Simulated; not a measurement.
# AcN (rocksalt): phonons

Aim: the lattice vibrations of AcN (rocksalt) at its relaxed cell, and whether any of them is unstable. This structure was made by substitution into a known type, so it needn't be the compound's stable form.

Computed with an electronic-structure code (DFT PBEsol, scalar-relativistic, plane waves, PAW, unless a step's input says otherwise).

## Step 1: Starting point

The structure is cubic, space group Fm-3m (No. 225). The conventional cell has a = 5.476 Å, b = 5.476 Å, c = 5.476 Å, α = 90.00°, β = 90.00°, γ = 90.00°. Ac (site symmetry m-3m) has 6 N at 2.74 Å as nearest neighbours. Around N (site symmetry m-3m) lie 6 Ac at 2.74 Å.

Coordinates:

```cif
data_structure
_symmetry_space_group_name_H-M 'P 1'
_symmetry_Int_Tables_number 1
_cell_length_a 3.8721
_cell_length_b 3.8721
_cell_length_c 3.8721
_cell_angle_alpha 60.000
_cell_angle_beta 60.000
_cell_angle_gamma 60.000
_cell_volume 41.05
loop_
_atom_site_label
_atom_site_type_symbol
_atom_site_fract_x
_atom_site_fract_y
_atom_site_fract_z
_atom_site_occupancy
Ac1 Ac 0.50000 0.50000 0.50000 1
N1 N 0.00000 0.00000 0.00000 1
```

This cell comes from an earlier session at PBEsol: 20.525 Å³/atom at -0.01 GPa, on a 12×12×12 mesh.

## Step 2: Phonons from displacements in a 3×3×3 supercell

File input.yaml:

```yaml
crystal:
  lattice:
    - [0.0, 2.7379677009, 2.7379677009]
    - [2.7379677009, 0.0, 2.7379677009]
    - [2.7379677009, 2.7379677009, 0.0]
  atoms:
    - { symbol: Ac, position: [0.5, 0.5, 0.5] }
    - { symbol: "N", position: [0.0, 0.0, 0.0] }
basis:
  ecutwfc: 600
  ecutrho_ratio: 5
kpoints:
  mp_grid: { grid: [12, 12, 12] }
hamiltonian:
  xc: pbesol
scf:
  occupations: { method: gaussian, width: 0.05 }
output: {}
phonons:
  method: fd
  supercell: [3, 3, 3]
  qpath:
    path:
      - [[0.0, 0.0, 0.0], [0.5, 0.0, 0.5], [0.625, 0.25, 0.625]]
      - [[0.375, 0.375, 0.75], [0.0, 0.0, 0.0], [0.5, 0.5, 0.5], [0.5, 0.25, 0.75], [0.5, 0.0, 0.5]]
    npoints: 6
  temperatures: { t_min: 0, t_max: 1000, t_step: 100 }
  masses: [{ species: Ac, mass: 227.0 }]
```

The log of the run:

```text
Warning: RAYON_NUM_THREADS=4 ignored (pool sized by the plan → 4); use --threads N
Engine: dft, x86_64-unknown-linux-gnu
Pseudopotentials: kind: paw
Pseudopotential: Ac, paw, valence charge 21, recommended cutoff 590 eV (normal), Ac.paw
Pseudopotential: N, paw, valence charge 5, recommended cutoff 420 eV (normal), N.paw
Functional definition: PBEsol
  exchange = pbesol_x
  correlation = pbesol_c
Crystal: 54 atoms, lattice volume = 1108.355 Å³
Basis set: ecut = 600 eV, 37117 PW (Γ), exchange–correlation on 216×216×216 points (8 copies of the dense FFT grid, shifted against one another)
Bands: 400, of which v1, the nominal top of the filled ones, is band 351 counted from 1 (350 counted from 0)
Symmetry: 1296 space group operations
k-points: 8 of 64
Non-local potential: Ac, projectors of the file, l = 0: 3, l = 1: 3, l = 2: 3, l = 3: 3
Non-local potential: N, projectors of the file, l = 0: 2, l = 1: 2, l = 2: 1
PAW form: soft (Blöchl's): semilocal exchange-correlation on the pseudo side does not see the compensation charge
PAW frozen core: Ac, regenerated for the run's functional, and the local potential with it (the file was generated under x = pbe(κ = 0.804, μ = 0.2195149727645171), c = pbe(β = 0.06672455060314922))
PAW frozen core: N, regenerated for the run's functional, and the local potential with it (the file was generated under x = pbe(κ = 0.804, μ = 0.2195149727645171), c = pbe(β = 0.06672455060314922))
PAW one-centre angular grid: Ac, 590 points (default); XC on 64 Gauss nodes
PAW one-centre angular grid: N, 110 points (default); XC on 64 Gauss nodes
Initial density: handed on by an earlier stage of this run
Initial wavefunctions: those handed on with the density
Functional: x = pbesol(κ = 0.804, μ = 0.12345679012345678), c = pbesol(β = 0.046)
SCF iter   1: F=—  HF=-438455.923076 eV  |F-HF|=—  |Δ(HF+E_count)|=         —  Δρ=1.10e-7  dr2=5.71e-11  ethr=1.00e-12  ⟨swp⟩=3.0  Hψ=8284  notcnv=0
preconditioner: auto → Kerker (q_TF=auto, 2.528 Å⁻¹)  [metal: Δε(μ)=0.019 eV  Ē_g=10.953 eV  σ=0.050 eV  W_gap=0.21  n_scr=306 (ndim 8)  ℏωp=21.7 eV  f_vac=0.000  D(μ)=17.32/eV (n_scr^D=88)]
SCF iter   2: F=-438455.923076 eV  HF=-438455.923076 eV  |F-HF|=1.75e-10  |Δ(HF+E_count)|=  1.75e-10  Δρ=6.11e-8  dr2=2.44e-11  ethr=1.00e-12  ⟨swp⟩=3.0  Hψ=6982  notcnv=0
SCF 1 converged in 2 iterations: F = -438455.923076 eV  dr2 = 2.44e-11
[... 2 lines left out ...]
Bands: 17, of which v1, the nominal top of the filled ones, is band 13 counted from 1 (12 counted from 0)
Symmetry: 48 space group operations
k-points: 72 of 1728
[... 4 lines left out ...]
eigensolver tolerance schedule: the retry pair's looser diagonalisation over-reported the residual by 1705365.51 of it (diagonalisation noise at an unbounded share of the residual, at the tolerance the schedule requests for it); recorded, not acted on — ethr = c·dr2/N_el stays at c = 1.0e-1
[... 2 lines left out ...]
SCF 2 converged in 2 iterations: F = -16239.108262 eV  dr2 = 2.32e-12
phonons: the bands overlap, so this run is a metal and interpolates without the dipole-dipole term. If the crystal is really an insulator or semiconductor, its LO-TO splitting is missing
Symmetry: 8 space group operations
k-points: 13 of 64 (time reversal used)
[... 3 lines left out ...]
eigensolver tolerance schedule: the retry pair's looser diagonalisation over-reported the residual by 1184.64 of it (diagonalisation noise at an unbounded share of the residual, at the tolerance the schedule requests for it); recorded, not acted on — ethr = c·dr2/N_el stays at c = 1.0e-1
[... 6 lines left out ...]
eigensolver tolerance schedule: the retry pair's looser diagonalisation over-reported the residual by 0.53 of it (diagonalisation noise at 0.58 of the residual, at the tolerance the schedule requests for it); recorded, not acted on — ethr = c·dr2/N_el stays at c = 1.0e-1
[... 14 lines left out ...]
SCF 3 converged in 18 iterations: F = -438455.923068 eV  dr2 = 4.28e-12
  Residual-converged pass: the last iteration was solved by the pass's rule, and is the pass (adopted: true)  max |occ|·‖R‖ = 9.9e-9 eV (tolerance 1.0e-8 eV)  dr2=4.28e-12  dr2_onsite=2.11e-13
[... 2 lines left out ...]
eigensolver tolerance schedule: the retry pair's looser diagonalisation over-reported the residual by 1142.96 of it (diagonalisation noise at an unbounded share of the residual, at the tolerance the schedule requests for it); recorded, not acted on — ethr = c·dr2/N_el stays at c = 1.0e-1
[... 4 lines left out ...]
eigensolver tolerance schedule: the retry pair's looser diagonalisation over-reported the residual by 1.05 of it (diagonalisation noise at 1.32 of the residual, at the tolerance the schedule requests for it); recorded, not acted on — ethr = c·dr2/N_el stays at c = 1.0e-1
[... 13 lines left out ...]
SCF 4 converged in 16 iterations: F = -438455.923053 eV  dr2 = 1.19e-12
  Residual-converged pass: the last iteration was solved by the pass's rule, and is the pass (adopted: true)  max |occ|·‖R‖ = 9.2e-9 eV (tolerance 1.0e-8 eV)  dr2=1.19e-12  dr2_onsite=2.22e-14
SCF converged after 2 iterations
Free energy (F): -438455.923076 eV
Harris-Foulkes:  -438455.923076 eV  (|F-HF|=1.75e-10)
Internal energy: -438455.901430 eV  (E = F + TS)
E sigma→0 (E₀):  -438455.912253 eV
Entropy (-TS):   -0.021646 eV (-0.401 meV/atom)
Fermi energy:    14.471417 eV
--- Per-component energies (eV) ---
  E_band       = -14362.186780
  E_kinetic    = 14225.114985
  E_local      = -84796.852858  (includes V_loc(G=0)·N_el)
  E_nonlocal   = 18374.537658
  E_hartree    = 29135.406406
  E_xc         = -18209.008329
  E_vxc        = -8133.476777  (∫ρ·V_xc dr)
  E_paw        = -313221.177098  (= ΣΔE_a)
  E_vpaw       = -12302.340806  (= ΣTr[D̂ρ^β])
  E_aug_tail   = 0.017373  (compensation charges beyond the density's cutoff)
  E_ewald      = -83971.119076
  E_core_change = 7.179509  (= ΣΔE_core)
  E_smearing   = -0.021646  (= −TS)
  E_closure    = -0.000000  (closes the sum)
  Σ components = -438455.923076   (vs F -438455.923076, Δ=0.00e0)
--- Forces (eV/Å), atoms counted from 1 ---
  atom   1  Ac     0.00000000    -0.00000000     0.00000000
  atom   2  N      0.00000000     0.00000000     0.00000000
  atom   3  Ac     0.00000000    -0.00000000     0.00000000
  atom   4  N     -0.00000000    -0.00000000     0.00000000
  atom   5  Ac     0.00000000    -0.00000000    -0.00000000
  atom   6  N      0.00000000     0.00000000     0.00000000
  atom   7  Ac     0.00000000     0.00000000     0.00000000
  atom   8  N      0.00000000    -0.00000000    -0.00000000
  atom   9  Ac     0.00000000    -0.00000000    -0.00000000
  atom  10  N      0.00000000     0.00000000     0.00000000
  atom  11  Ac     0.00000000    -0.00000000    -0.00000000
  atom  12  N     -0.00000000    -0.00000000     0.00000000
  atom  13  Ac     0.00000000    -0.00000000     0.00000000
  atom  14  N      0.00000000     0.00000000    -0.00000000
  atom  15  Ac     0.00000000    -0.00000000     0.00000000
  atom  16  N     -0.00000000    -0.00000000     0.00000000
  atom  17  Ac     0.00000000    -0.00000000     0.00000000
  atom  18  N     -0.00000000    -0.00000000     0.00000000
  atom  19  Ac     0.00000000    -0.00000000    -0.00000000
  atom  20  N     -0.00000000     0.00000000    -0.00000000
  atom  21  Ac     0.00000000    -0.00000000    -0.00000000
  atom  22  N     -0.00000000    -0.00000000    -0.00000000
  atom  23  Ac     0.00000000    -0.00000000    -0.00000000
  atom  24  N     -0.00000000     0.00000000     0.00000000
  atom  25  Ac     0.00000000    -0.00000000    -0.00000000
  atom  26  N      0.00000000     0.00000000    -0.00000000
  atom  27  Ac     0.00000000    -0.00000000    -0.00000000
  atom  28  N      0.00000000     0.00000000     0.00000000
  atom  29  Ac     0.00000000    -0.00000000    -0.00000000
  atom  30  N      0.00000000     0.00000000    -0.00000000
  atom  31  Ac     0.00000000    -0.00000000     0.00000000
  atom  32  N      0.00000000     0.00000000    -0.00000000
  atom  33  Ac     0.00000000    -0.00000000     0.00000000
  atom  34  N      0.00000000    -0.00000000     0.00000000
  atom  35  Ac     0.00000000    -0.00000000     0.00000000
  atom  36  N     -0.00000000     0.00000000     0.00000000
  atom  37  Ac     0.00000000    -0.00000000    -0.00000000
  atom  38  N     -0.00000000     0.00000000     0.00000000
  atom  39  Ac     0.00000000    -0.00000000    -0.00000000
  atom  40  N     -0.00000000    -0.00000000    -0.00000000
  atom  41  Ac     0.00000000    -0.00000000     0.00000000
  atom  42  N      0.00000000    -0.00000000     0.00000000
  atom  43  Ac     0.00000000     0.00000000    -0.00000000
  atom  44  N     -0.00000000    -0.00000000     0.00000000
  atom  45  Ac     0.00000000    -0.00000000    -0.00000000
  atom  46  N     -0.00000000    -0.00000000    -0.00000000
  atom  47  Ac     0.00000000    -0.00000000    -0.00000000
  atom  48  N     -0.00000000    -0.00000000     0.00000000
  atom  49  Ac     0.00000000    -0.00000000     0.00000000
  atom  50  N     -0.00000000     0.00000000     0.00000000
  atom  51  Ac     0.00000000    -0.00000000    -0.00000000
  atom  52  N     -0.00000000    -0.00000000     0.00000000
  atom  53  Ac     0.00000000    -0.00000000    -0.00000000
  atom  54  N     -0.00000000    -0.00000000     0.00000000
  max |Σ_I F_I| component: 2.38e-26 eV/Å
--- Band table (eV; the first three rows and the last of 8) ---
[... 4 lines left out ...]
--- Phonons: 2 displaced members + reference (amplitude 0.0025 Å, Σ member SCF iterations 34) ---
  symmetry images taken by strict's conditions (phonons.symmetry_images: auto; settled by no image being taken that strict refuses)
  ASR residual: 3.845e-5 → 0.000e0 eV/Å²; symmetrization residual: 2.587e-5 eV/Å²
  largest component of a force at the reference: 1.2e-27 eV/Å
  ASR residual per site (eV/Å²): 3.85e-5 3.74e-5
  Γ frequencies (cm⁻¹): -182.97 -182.97 -182.97 0.00 0.00 0.00
  density of states and harmonic sums: on the 21×21×21 q-mesh, interpolated from the force constants of a 3×3×3 supercell (no non-analytic term)
  largest difference from the sums on the solved wave vectors: F 3.99e-2 eV, S 4.63e-5 and C_V 6.28e-6 eV/K
  zero-point energy: 0.052765 eV/cell   skipped modes (ω ≤ 0): 130, of them read as no rigid motion or as one in doubt: 127 (2.951e-1 modes/cell left out, lowest -182.97 cm⁻¹)   left out of the sums: 4.92e-2 of the cell's modes: C_V's classical limit lies that fraction below 3 k_B per atom; for a crystal, a wire or a layer, F and S can be off by more, and a phonons.interpolated_qmesh denser along its periods is the remedy for the sampling
```

It took 54 min on 4 threads of an x86-64 CPU, shared host; peak memory 7.6 GiB.

Frequencies at the named points (cm⁻¹, imaginary ones negative):

| point | frequencies |
| --- | --- |
| Γ | -183 -183 -183 0 0 0 |
| X | -111 -111 -80 84 84 172 |
| U | 65 69 107 124 165 259 |
| K | 65 69 107 124 165 259 |
| L | 58 58 164 232 232 487 |
| W | 69 69 93 139 139 264 |

Density of modes, averaged over bins:

frequency (cm⁻¹), 1000 × modes per cm⁻¹ and a bar:
```
     -162        0.5 
     -119        1.0 
      -82        2.2 #
      -50        2.5 #
      -18        2.3 #
       14        3.6 ##
       47       22.1 ###############
       79       43.1 ##############################
      111       23.8 ################
      143       23.5 ################
      175       22.3 ###############
      207       10.7 #######
      239        2.7 ##
      271        3.4 ##
      303        4.5 ###
      336        4.8 ###
      368        5.2 ###
      400        4.3 ###
      432        2.4 #
      464        1.3 #
```

Harmonic sums per atom, from interpolated modes (they differ by up to 20 meV in F from the sums on the solved wave vectors alone):

```csv
T (K),F_vib (meV),S (k_B),C_V (k_B)
0,26.4,0.00,0.00
100,19.8,1.82,1.99
200,-3.3,3.41,2.53
300,-37.5,4.47,2.69
400,-79.5,5.26,2.76
500,-127.6,5.88,2.79
600,-180.5,6.39,2.81
700,-237.5,6.82,2.82
800,-297.9,7.20,2.83
900,-361.4,7.53,2.83
1000,-427.6,7.83,2.84
```

## Step 3: Summary of results

```
         quantity                   value
highest frequency           487 cm⁻¹ at L
  imaginary modes  down to 183i cm⁻¹ at Γ
zero-point energy           26.4 meV/atom
```

**Reading.** A branch turns imaginary, down to 183i cm⁻¹ at Γ, so the structure is dynamically unstable in the harmonic picture at 0 K, and the thermal sums leave those modes out. Points that don't fit the supercell are interpolated. Spin–orbit coupling, which matters for such heavy elements, is left out.
